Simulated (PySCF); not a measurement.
# doublet SnO−: levels of theory compared

Aim: a comparison of 6 runs (U-r2SCAN/def2-TZVPPD, U-wB97X/def2-TZVPPD, UBHLYP/def2-TZVPPD, UBLYP/def2-TZVPPD, UM06-L/def2-TZVPPD, USCS-MP2/def2-TZVPPD) of doublet SnO−. 

Program for the calculation: PySCF 2.14.0.

2 further runs of the same task are left out: 2 set aside as unsound or not needed. Runs told in other sessions of the task aren't counted.

## 1. The structure to begin with

SnO− has 2 atoms, charge -1, and is taken as a doublet. As SMILES of the parent species, `[O]=[Sn]`. Geometry: a GFN2-xTB relaxation, a rough one for these elements and not checked as a minimum. That shape belongs to the parent species and isn't relaxed for this state.

Bond lengths: O1–Sn2 1.804 Å.

## 2. A single-point energy at U-r2SCAN/def2-TZVPPD (core potential) (run 1)

Input file job.py:

```python
from pyscf import gto, dft

mol = gto.M(
    atom='''
O        0.000000       0.000000       0.000000
Sn       0.000000       0.000000       1.803580
''',
    max_memory=1860,
    ecp={'Sn': 'def2-svp'},
    charge=-1,
    verbose=3,
    basis='def2-tzvppd',
    spin=1,
)

mf = dft.UKS(mol, xc='r2scan')
mf.grids.level = 5
mf.conv_tol = 1e-10
mf.kernel()
if not mf.converged:
    mf = mf.newton().run(mf.mo_coeff, mf.mo_occ)

energy = mf.e_tot
print('E = %.10f Eh' % energy)
```

Command:

```bash
$ OMP_NUM_THREADS=1 python job.py
```

Standard output:

```text
WARN: HOMO -0.616493842796259 >= LUMO -0.616493842796254

converged SCF energy = -289.616327687986  <S^2> = 0.75678136  2S+1 = 2.0067699
E = -289.6163276880 Eh
```

Run time: 24 s. Hardware: 1 thread of AMD EPYC 9R45 (Zen 5), shared host; peak memory 0.52 GiB.

## 3. A single-point energy at U-wB97X/def2-TZVPPD (core potential) (run 2)

Input file input.py:

```python
from pyscf import gto, dft

mol = gto.M(
    atom='''
O        0.000000       0.000000       0.000000
Sn       0.000000       0.000000       1.803580
''',
    ecp={'Sn': 'def2-svp'},
    spin=1,
    verbose=3,
    max_memory=1860,
    charge=-1,
    basis='def2-tzvppd',
)

myscf = dft.UKS(mol, xc='wb97x')
myscf.grids.level = 5
myscf.conv_tol = 1e-10
myscf.kernel()
if not myscf.converged:
    myscf = myscf.newton().run(myscf.mo_coeff, myscf.mo_occ)

e_tot = myscf.e_tot
print('E = %.10f Eh' % e_tot)
```

Command:

```bash
$ OMP_NUM_THREADS=1 python input.py
```

Standard output:

```text
WARN: HOMO -0.55401317654955 >= LUMO -0.554013176549574

converged SCF energy = -289.584357317345  <S^2> = 0.75601302  2S+1 = 2.006004
E = -289.5843573173 Eh
```

Run time: 14 s. Hardware: 1 thread of AMD EPYC 9R45 (Zen 5), shared host; peak memory 0.46 GiB.

Runs 3 to 5 aren't shown in full; the table further down has their settings and results.

## 4. The energy at USCS-MP2/def2-TZVPPD (core potential) (run 6)

Input file input.py:

```python
from pyscf import gto, mp

mol = gto.Mole()
mol.atom = [
    ('O', (0.000000, 0.000000, 0.000000)),
    ('Sn', (0.000000, 0.000000, 1.803580)),
]
mol.ecp = {'Sn': 'def2-svp'}
mol.max_memory = 1860
mol.spin = 1
mol.basis = 'def2-tzvppd'
mol.verbose = 3
mol.charge = -1
mol.build()

calc0 = mol.UHF()
calc0.conv_tol = 1e-10
calc0.kernel()
if not calc0.converged:
    calc0 = calc0.newton().run(calc0.mo_coeff, calc0.mo_occ)

pt = mp.MP2(calc0, frozen=5).run()
etot = calc0.e_tot + 1.2 * pt.e_corr_os + pt.e_corr_ss / 3
print(f'total energy: {etot:.8f} hartree')
```

Command:

```bash
$ OMP_NUM_THREADS=1 python input.py
```

Standard output:

```text
converged SCF energy = -288.229089486222  <S^2> = 0.77259488  2S+1 = 2.0224687
E(UMP2) = -288.795817110267  E_corr = -0.56672762404451
E(SCS-UMP2) = -288.753397836276  E_corr = -0.52430835005389
total energy: -288.75339784 hartree
```

Run time: 2.4 s. Hardware: 1 thread of AMD EPYC 9R45 (Zen 5), shared host; peak memory 0.25 GiB.

## 5. Overview of the runs

| run | level | integration grid | frozen core orbitals | energy (Eh) | HOMO energy (eV) | LUMO energy (eV) | ⟨S²⟩ | wall time |
| --- | --- | --- | --- | --- | --- | --- | --- | --- |
| 1 | U-r2SCAN/def2-TZVPPD (core potential) | 5 | – | -289.616328 | 1.92 | 2.38 | 0.757 | 24 s |
| 2 | U-wB97X/def2-TZVPPD (core potential) | 5 | – | -289.584357 | -0.41 | 4.55 | 0.756 | 14 s |
| 3 | UBHLYP/def2-TZVPPD (core potential) | 5 | – | -289.453307 | 0.70 | 3.66 | 0.757 | 6.3 s |
| 4 | UBLYP/def2-TZVPPD (core potential) | 5 | – | -289.524618 | 2.32 | 2.41 | 0.752 | 5.4 s |
| 5 | UM06-L/def2-TZVPPD (core potential) | 5 | – | -289.707937 | 2.14 | 2.50 | 0.754 | 9.9 s |
| 6 | USCS-MP2/def2-TZVPPD (core potential) | – | 5 | -288.753398 | -0.68 | 5.16 | 0.773 | 2.4 s |

## 6. What came out

| quantity | value |
| --- | --- |
| run 6: total energy | -288.75340 Eh |
| run 6: HOMO energy (Hartree–Fock orbitals) (highest over α and β) | -0.68 eV |
| run 6: LUMO energy (Hartree–Fock orbitals) (lowest over α and β) | 5.16 eV |
| run 6: correlation energy (5 core orbitals frozen) | -524.3 mEh |
| run 6: ⟨S²⟩ of the reference determinant | 0.773 |

**Reading.** Totals of different functionals can't be ranked against each other. In runs 1, 3, 4, 5 the HOMO lies above zero, from self-interaction, a short basis or an electron that isn't bound. All runs together took 62 s, the longest 24 s.
